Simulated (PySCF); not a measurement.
# KGa: the SCF solver's settings

Do solver options change the result for KGa, or only the number of cycles?

Program: PySCF 2.14.0. Level of theory: each script names its method and basis. These are calculated values, not measurements.

5 further runs of the same task are left out: 5 that didn't finish.

## (1) The system as given

KGa: 2 atoms, charge 0, spin multiplicity 1.

No contacts short enough for the rule that draws bonds.

## (2) Base script

Contents of input.py:

```python
from pyscf import gto, scf, mcscf

mol = gto.M(
    atom='K 0 0 0; Ga 0 0 3.622',
    basis='pcseg-1',
    charge=0,
    spin=0,
    verbose=4,
)
mf = scf.RHF(mol)
mf = mf.density_fit(auxbasis='def2-universal-jkfit')
mf.kernel()
mc = mcscf.CASSCF(mf, 8, 8)
mc.kernel()
mc.analyze()
mf.dip_moment()
print('orbital energies (hartree):', mf.mo_energy[..., max(0, mol.nelec[1]-3):mol.nelec[0]+3].round(4))
```

Run with:

```sh
$ OMP_NUM_THREADS=1 python input.py
```

Its log is not repeated here.

Base result: E(SCF) = -2522.020105 Eh, 10 cycles, E(CAS) − E(SCF) = -0.04804 Eh, μ = 5.66 D (of the SCF density).

The bond length is a typed value, not an optimised one.

## (3) Second-order solver on

Edit 1 changes second-order solver: off → on.

input.py: that of step 2 with these lines changed.

```diff
@@ -11,2 +11,3 @@
 mf = mf.density_fit(auxbasis='def2-universal-jkfit')
+mf = mf.newton()
 mf.kernel()
```

Run with:

```sh
$ OMP_NUM_THREADS=1 python input.py
```

The program printed:

```text
[lines on the frontier levels of each cycle are left out]
PySCF version 2.14.0

[INPUT] verbose = 4
[INPUT] num. atoms = 2
[INPUT] num. electrons = 50
[INPUT] charge = 0
[INPUT] spin (= nelec alpha-beta = 2S) = 0
[INPUT] symmetry False subgroup None
[INPUT] Mole.unit = angstrom
[INPUT] Symbol           X                Y                Z      unit          X                Y                Z       unit  Magmom
[INPUT]  1 K      0.000000000000   0.000000000000   0.000000000000 AA    0.000000000000   0.000000000000   0.000000000000 Bohr   0.0
[INPUT]  2 Ga     0.000000000000   0.000000000000   3.622000000000 AA    0.000000000000   0.000000000000   6.844588023175 Bohr   0.0

nuclear repulsion = 86.0533896277968
number of shells = 6
number of NR pGTOs = 146
number of NR cGTOs = 51
basis = pcseg-1
ecp = {}

******** <class 'pyscf.soscf.newton_ah.SecondOrderDFRHF'> ********
method = SecondOrderDFRHF
initial guess = minao
damping factor = 0
level_shift factor = 0
DIIS = <class 'pyscf.scf.diis.CDIIS'>
diis_start_cycle = 1
diis_space = 8
diis_damp = 0
SCF conv_tol = 1e-09
SCF conv_tol_grad = None
SCF max_cycles = 50
direct_scf = False
******** <class 'pyscf.df.df_jk.DFRHF'> Newton solver flags ********
SCF tol = 1e-09
conv_tol_grad = None
max. SCF cycles = 50
direct_scf = False
max_cycle_inner = 12
max_stepsize = 0.05
ah_start_tol = 1e+09
ah_level_shift = 0
ah_conv_tol = 1e-12
ah_lindep = 1e-14
ah_start_cycle = 1
ah_max_cycle = 40
ah_grad_trust_region = 2.5
kf_interval = 4
kf_trust_region = 5
canonicalization = True
Set conv_tol_grad to 3.16228e-05
Initial guess from minao.
******** <class 'pyscf.df.df.DF'> ********
auxbasis = def2-universal-jkfit
Initial guess E= -2521.96162143737  |g|= 0.144507
macro= 0  E= -2522.01487416455  delta_E= -0.0532527  |g|= 0.0572202  3 KF 20 JK
macro= 1  E= -2522.01979184248  delta_E= -0.00491768  |g|= 0.0432387  2 KF 5 JK
macro= 2  E= -2522.020105068  delta_E= -0.000313226  |g|= 0.000603258  2 KF 8 JK
macro= 3  E= -2522.02010507043  delta_E= -2.42972e-09  |g|= 3.02524e-05  1 KF 4 JK
macro= 4  E= -2522.02010507043  delta_E= 3.18323e-12  |g|= 9.50589e-06  1 KF 2 JK
Canonicalize SCF orbitals
macro X = 5  E=-2522.02010507043  |g|= 9.50589e-06  total 10 KF 45 JK
converged SCF energy = -2522.02010507043

******** <class 'pyscf.mcscf.df.DFCASSCF'> ********
CAS (4e+4e, 8o), ncore = 21, nvir = 22
max_cycle_macro = 50
max_cycle_micro = 4
conv_tol = 1e-07
conv_tol_grad = None
orbital rotation max_stepsize = 0.02
orbital rotation threshold for CI restart = 0.01
augmented hessian ah_max_cycle = 30
augmented hessian ah_conv_tol = 1e-12
augmented hessian ah_linear dependence = 1e-14
augmented hessian ah_level shift = 1e-08
augmented hessian ah_start_tol = 2.5
augmented hessian ah_start_cycle = 3
augmented hessian ah_grad_trust_region = 3
kf_trust_region = 3
kf_interval = 4
ci_response_space = 4
ci_grad_trust_region = 3
with_dep4 0
natorb = False
canonicalization = True
sorting_mo_energy = False
ao2mo_level = 2
internal_rotation = False
******** <class 'pyscf.fci.direct_spin1.FCISolver'> ********
max. cycles = 50
conv_tol = 1e-08
davidson only = False
linear dependence = 1e-12
level shift = 0.001
max iter space = 12
nroots = 1
pspace_size = 400
spin = None
DFCASCI/DFCASSCF: density fitting for JK matrix and 2e integral transformation
CASCI E = -2522.03787506825  S^2 = 0.0000000
Set conv_tol_grad to 0.000316228
macro iter   1 ( 21 JK    4 micro), CASSCF E = -2522.05378835507  dE = -1.59132868e-02  S^2 = 0.0000000
               |grad[o]|=0.0371  |grad[c]|=0.0182  |ddm|=0.102  |maxRot[o]|=0.291
macro iter   2 ( 21 JK    4 micro), CASSCF E = -2522.06220444037  dE = -8.41608530e-03  S^2 = 0.0000000
               |grad[o]|=0.0172  |grad[c]|=0.0118  |ddm|=0.0306  |maxRot[o]|=0.301
macro iter   3 ( 17 JK    4 micro), CASSCF E = -2522.06491888495  dE = -2.71444457e-03  S^2 = 0.0000000
               |grad[o]|=0.0109  |grad[c]|=0.00704  |ddm|=0.0108  |maxRot[o]|=0.174
macro iter   4 ( 12 JK    3 micro), CASSCF E = -2522.06582486020  dE = -9.05975257e-04  S^2 = 0.0000000
               |grad[o]|=0.00671  |grad[c]|=0.0117  |ddm|=0.00947  |maxRot[o]|=0.135
macro iter   5 (  7 JK    2 micro), CASSCF E = -2522.06609637022  dE = -2.71510019e-04  S^2 = 0.0000000
               |grad[o]|=0.00439  |grad[c]|=0.00941  |ddm|=0.00326  |maxRot[o]|=0.0699
macro iter   6 (  7 JK    2 micro), CASSCF E = -2522.06628424641  dE = -1.87876187e-04  S^2 = 0.0000000
               |grad[o]|=0.00363  |grad[c]|=0.0153  |ddm|=0.00306  |maxRot[o]|=0.0699
macro iter   7 (  7 JK    2 micro), CASSCF E = -2522.06642916753  dE = -1.44921125e-04  S^2 = 0.0000000
               |grad[o]|=0.00313  |grad[c]|=0.0223  |ddm|=0.00291  |maxRot[o]|=0.0695
macro iter   8 (  7 JK    2 micro), CASSCF E = -2522.06654984471  dE = -1.20677182e-04  S^2 = 0.0000000
               |grad[o]|=0.00278  |grad[c]|=0.0269  |ddm|=0.00265  |maxRot[o]|=0.0699
macro iter   9 (  7 JK    2 micro), CASSCF E = -2522.06665622749  dE = -1.06382774e-04  S^2 = 0.0000000
               |grad[o]|=0.00251  |grad[c]|=0.0296  |ddm|=0.00238  |maxRot[o]|=0.0699
macro iter  10 (  7 JK    2 micro), CASSCF E = -2522.06675428314  dE = -9.80556483e-05  S^2 = 0.0000000
               |grad[o]|=0.00231  |grad[c]|=0.0316  |ddm|=0.00218  |maxRot[o]|=0.0699
[... 42 lines of further cycles left out ...]
macro iter  32 (  7 JK    2 micro), CASSCF E = -2522.06804597374  dE = -3.56757168e-05  S^2 = 0.0000000
               |grad[o]|=0.000719  |grad[c]|=0.00942  |ddm|=0.000619  |maxRot[o]|=0.0699
macro iter  33 (  7 JK    2 micro), CASSCF E = -2522.06807707867  dE = -3.11049275e-05  S^2 = 0.0000000
               |grad[o]|=0.000624  |grad[c]|=0.00945  |ddm|=0.000548  |maxRot[o]|=0.0699
macro iter  34 (  7 JK    2 micro), CASSCF E = -2522.06810292155  dE = -2.58428781e-05  S^2 = 0.0000000
               |grad[o]|=0.000515  |grad[c]|=0.00947  |ddm|=0.000475  |maxRot[o]|=0.0699
macro iter  35 (  7 JK    2 micro), CASSCF E = -2522.06812292208  dE = -2.00005293e-05  S^2 = 0.0000000
               |grad[o]|=0.000396  |grad[c]|=0.00949  |ddm|=0.000403  |maxRot[o]|=0.0699
macro iter  36 (  7 JK    2 micro), CASSCF E = -2522.06813664346  dE = -1.37213797e-05  S^2 = 0.0000000
               |grad[o]|=0.000272  |grad[c]|=0.00951  |ddm|=0.000336  |maxRot[o]|=0.0699
macro iter  37 (  4 JK    1 micro), CASSCF E = -2522.06814157629  dE = -4.93283551e-06  S^2 = 0.0000000
               |grad[o]|=0.000154  |grad[c]|=0.00334  |ddm|=0.000134  |maxRot[o]|= 0.04
macro iter  38 (  4 JK    1 micro), CASSCF E = -2522.06814425955  dE = -2.68325539e-06  S^2 = 0.0000000
               |grad[o]|=0.0001  |grad[c]|=0.003  |ddm|=0.000119  |maxRot[o]|=0.0377
[... 149 lines left out ...]
<mo_coeff-mcscf|mo_coeff-hf>  28     28       0.76829368
<mo_coeff-mcscf|mo_coeff-hf>  28     44       0.45946324
<mo_coeff-mcscf|mo_coeff-hf>  29     37       0.56094290
<mo_coeff-mcscf|mo_coeff-hf>  29     38      -0.41908334
<mo_coeff-mcscf|mo_coeff-hf>  29     46       0.49292386
<mo_coeff-mcscf|mo_coeff-hf>  30     29      -0.93231571
<mo_coeff-mcscf|mo_coeff-hf>  31     27       0.46163932
<mo_coeff-mcscf|mo_coeff-hf>  31     30       0.87371647
<mo_coeff-mcscf|mo_coeff-hf>  32     28       0.46129223
<mo_coeff-mcscf|mo_coeff-hf>  32     31       0.87392204
<mo_coeff-mcscf|mo_coeff-hf>  33     32       0.89573817
<mo_coeff-mcscf|mo_coeff-hf>  34     36       0.95251205
<mo_coeff-mcscf|mo_coeff-hf>  35     35       0.95249238
<mo_coeff-mcscf|mo_coeff-hf>  36     34       0.99740388
<mo_coeff-mcscf|mo_coeff-hf>  37     33       0.99740382
<mo_coeff-mcscf|mo_coeff-hf>  38     37       0.65380482
<mo_coeff-mcscf|mo_coeff-hf>  38     38       0.73852216
<mo_coeff-mcscf|mo_coeff-hf>  39     42      -0.46126069
<mo_coeff-mcscf|mo_coeff-hf>  39     44       0.70986183
<mo_coeff-mcscf|mo_coeff-hf>  40     41      -0.45413998
<mo_coeff-mcscf|mo_coeff-hf>  40     45       0.72181587
<mo_coeff-mcscf|mo_coeff-hf>  41     40       0.99500972
<mo_coeff-mcscf|mo_coeff-hf>  42     39       0.99497981
<mo_coeff-mcscf|mo_coeff-hf>  43     38      -0.40446289
<mo_coeff-mcscf|mo_coeff-hf>  43     43       0.83883525
<mo_coeff-mcscf|mo_coeff-hf>  44     41       0.80376226
<mo_coeff-mcscf|mo_coeff-hf>  44     45       0.49314349
<mo_coeff-mcscf|mo_coeff-hf>  45     42       0.79721816
<mo_coeff-mcscf|mo_coeff-hf>  45     44       0.50524560
<mo_coeff-mcscf|mo_coeff-hf>  46     46       0.83243512
<mo_coeff-mcscf|mo_coeff-hf>  47     48       0.99390503
<mo_coeff-mcscf|mo_coeff-hf>  48     47       0.99390504
<mo_coeff-mcscf|mo_coeff-hf>  49     50       0.98997685
<mo_coeff-mcscf|mo_coeff-hf>  50     49       0.98999841
<mo_coeff-mcscf|mo_coeff-hf>  51     51       0.99071362
** Largest CI components **
  [alpha occ-orbitals] [beta occ-orbitals]            CI coefficient
  [0 1 2 3]            [0 1 2 3]                       0.903566047146
  [0 1 2 3]            [0 1 2 4]                      -0.126473501484
  [0 1 2 4]            [0 1 2 3]                      -0.126473501484
  [0 1 2 4]            [0 1 2 4]                      -0.288196448100
  [0 1 3 5]            [0 1 3 5]                      -0.111790224133
  [0 1 3 6]            [0 1 3 6]                      -0.111688073006
 ** Mulliken pop on meta-lowdin orthogonal AOs  **
 ** Mulliken pop  **
pop of  0 K 1s            2.00000
pop of  0 K 2s            1.99994
pop of  0 K 3s            1.99963
pop of  0 K 4s            0.93737
pop of  0 K 5s            0.00086
pop of  0 K 2px           2.00000
pop of  0 K 2py           2.00000
pop of  0 K 2pz           2.00000
pop of  0 K 3px           1.99991
pop of  0 K 3py           1.99991
pop of  0 K 3pz           1.99980
pop of  0 K 4px           0.00018
pop of  0 K 4py           0.00018
pop of  0 K 4pz           0.00117
pop of  0 K 3dxy          0.00000
pop of  0 K 3dyz          0.00002
pop of  0 K 3dz^2         0.00101
pop of  0 K 3dxz          0.00002
pop of  0 K 3dx2-y2       0.00000
pop of  0 K 4dxy          0.00000
pop of  0 K 4dyz          0.00011
pop of  0 K 4dz^2         0.00183
pop of  0 K 4dxz          0.00010
pop of  0 K 4dx2-y2       0.00000
pop of  1 Ga 1s           2.00000
pop of  1 Ga 2s           1.99997
pop of  1 Ga 3s           1.99914
pop of  1 Ga 4s           1.89053
pop of  1 Ga 5s           0.00731
pop of  1 Ga 2px          2.00000
pop of  1 Ga 2py          2.00000
pop of  1 Ga 2pz          2.00000
pop of  1 Ga 3px          1.99991
pop of  1 Ga 3py          1.99990
pop of  1 Ga 3pz          1.99996
pop of  1 Ga 4px          0.03275
pop of  1 Ga 4py          0.03313
pop of  1 Ga 4pz          1.07150
pop of  1 Ga 5px          0.00266
pop of  1 Ga 5py          0.00245
pop of  1 Ga 5pz          0.00883
pop of  1 Ga 3dxy         1.99993
pop of  1 Ga 3dyz         1.99988
pop of  1 Ga 3dz^2        1.99959
pop of  1 Ga 3dxz         1.99952
pop of  1 Ga 3dx2-y2      1.99900
pop of  1 Ga 4dxy         0.00006
pop of  1 Ga 4dyz         0.00062
pop of  1 Ga 4dz^2        0.01076
pop of  1 Ga 4dxz         0.00052
pop of  1 Ga 4dx2-y2      0.00004
 ** Mulliken atomic charges  **
charge of    0K =      0.05796
charge of    1Ga =     -0.05796
Mulliken spin population analysis on meta-Lowdin AOs:
 ** Mulliken pop on meta-lowdin orthogonal AOs  **
 ** Mulliken pop  **
pop of  0 K 1s            0.00000
pop of  0 K 2s           -0.00000
pop of  0 K 3s            0.00000
pop of  0 K 4s           -0.00000
pop of  0 K 5s            0.00000
pop of  0 K 2px           0.00000
pop of  0 K 2py          -0.00000
pop of  0 K 2pz          -0.00000
pop of  0 K 3px          -0.00000
pop of  0 K 3py           0.00000
pop of  0 K 3pz          -0.00000
pop of  0 K 4px          -0.00000
pop of  0 K 4py          -0.00000
pop of  0 K 4pz           0.00000
pop of  0 K 3dxy          0.00000
pop of  0 K 3dyz         -0.00000
pop of  0 K 3dz^2         0.00000
pop of  0 K 3dxz         -0.00000
pop of  0 K 3dx2-y2      -0.00000
pop of  0 K 4dxy          0.00000
pop of  0 K 4dyz         -0.00000
pop of  0 K 4dz^2         0.00000
pop of  0 K 4dxz         -0.00000
pop of  0 K 4dx2-y2      -0.00000
pop of  1 Ga 1s          -0.00000
pop of  1 Ga 2s          -0.00000
pop of  1 Ga 3s          -0.00000
pop of  1 Ga 4s          -0.00000
pop of  1 Ga 5s          -0.00000
pop of  1 Ga 2px         -0.00000
pop of  1 Ga 2py         -0.00000
pop of  1 Ga 2pz          0.00000
pop of  1 Ga 3px          0.00000
pop of  1 Ga 3py          0.00000
pop of  1 Ga 3pz         -0.00000
pop of  1 Ga 4px         -0.00000
pop of  1 Ga 4py         -0.00000
pop of  1 Ga 4pz          0.00000
pop of  1 Ga 5px         -0.00000
pop of  1 Ga 5py         -0.00000
pop of  1 Ga 5pz          0.00000
pop of  1 Ga 3dxy        -0.00000
pop of  1 Ga 3dyz        -0.00000
pop of  1 Ga 3dz^2        0.00000
pop of  1 Ga 3dxz         0.00000
pop of  1 Ga 3dx2-y2     -0.00000
pop of  1 Ga 4dxy         0.00000
pop of  1 Ga 4dyz        -0.00000
pop of  1 Ga 4dz^2        0.00000
pop of  1 Ga 4dxz        -0.00000
pop of  1 Ga 4dx2-y2     -0.00000
 ** Mulliken atomic charges  **
charge of    0K =     19.00000
charge of    1Ga =     31.00000
spop of 0 K 1s          0.00000
spop of 0 K 2s         -0.00000
spop of 0 K 3s          0.00000
spop of 0 K 4s         -0.00000
spop of 0 K 5s          0.00000
spop of 0 K 2px         0.00000
spop of 0 K 2py        -0.00000
spop of 0 K 2pz        -0.00000
spop of 0 K 3px        -0.00000
spop of 0 K 3py         0.00000
spop of 0 K 3pz        -0.00000
spop of 0 K 4px        -0.00000
spop of 0 K 4py        -0.00000
spop of 0 K 4pz         0.00000
spop of 0 K 3dxy        0.00000
spop of 0 K 3dyz       -0.00000
spop of 0 K 3dz^2       0.00000
spop of 0 K 3dxz       -0.00000
spop of 0 K 3dx2-y2    -0.00000
spop of 0 K 4dxy        0.00000
spop of 0 K 4dyz       -0.00000
spop of 0 K 4dz^2       0.00000
spop of 0 K 4dxz       -0.00000
spop of 0 K 4dx2-y2    -0.00000
spop of 1 Ga 1s        -0.00000
spop of 1 Ga 2s        -0.00000
spop of 1 Ga 3s        -0.00000
spop of 1 Ga 4s        -0.00000
spop of 1 Ga 5s        -0.00000
spop of 1 Ga 2px       -0.00000
spop of 1 Ga 2py       -0.00000
spop of 1 Ga 2pz        0.00000
spop of 1 Ga 3px        0.00000
spop of 1 Ga 3py        0.00000
spop of 1 Ga 3pz       -0.00000
spop of 1 Ga 4px       -0.00000
spop of 1 Ga 4py       -0.00000
spop of 1 Ga 4pz        0.00000
spop of 1 Ga 5px       -0.00000
spop of 1 Ga 5py       -0.00000
spop of 1 Ga 5pz        0.00000
spop of 1 Ga 3dxy      -0.00000
spop of 1 Ga 3dyz      -0.00000
spop of 1 Ga 3dz^2      0.00000
spop of 1 Ga 3dxz       0.00000
spop of 1 Ga 3dx2-y2   -0.00000
spop of 1 Ga 4dxy       0.00000
spop of 1 Ga 4dyz      -0.00000
spop of 1 Ga 4dz^2      0.00000
spop of 1 Ga 4dxz      -0.00000
spop of 1 Ga 4dx2-y2   -0.00000
Mulliken atomic spins:
spin of  0K =     -0.00000
spin of  1Ga =      0.00000
Dipole moment(X, Y, Z, Debye): -0.00000, -0.00000, -5.65933
orbital energies (hartree): [-0.9344 -0.3995 -0.1428  0.0088  0.0487  0.0487]
```

Wall time 8.4 s (1 thread of AMD EPYC 9R45, shared host).

This run: E(SCF) = -2522.020105 Eh (no change), 5 macro-iterations, E(CAS) − E(SCF) = -0.04804 Eh, μ = 5.66 D (of the SCF density).

Natural occupations of the active orbitals: 2.00, 2.00, 1.93, 1.75, 0.24, 0.04, 0.04, 0.01. 2 lie more than 0.1 from a whole number, so several configurations matter.

(Continued in part 2 of 4.)
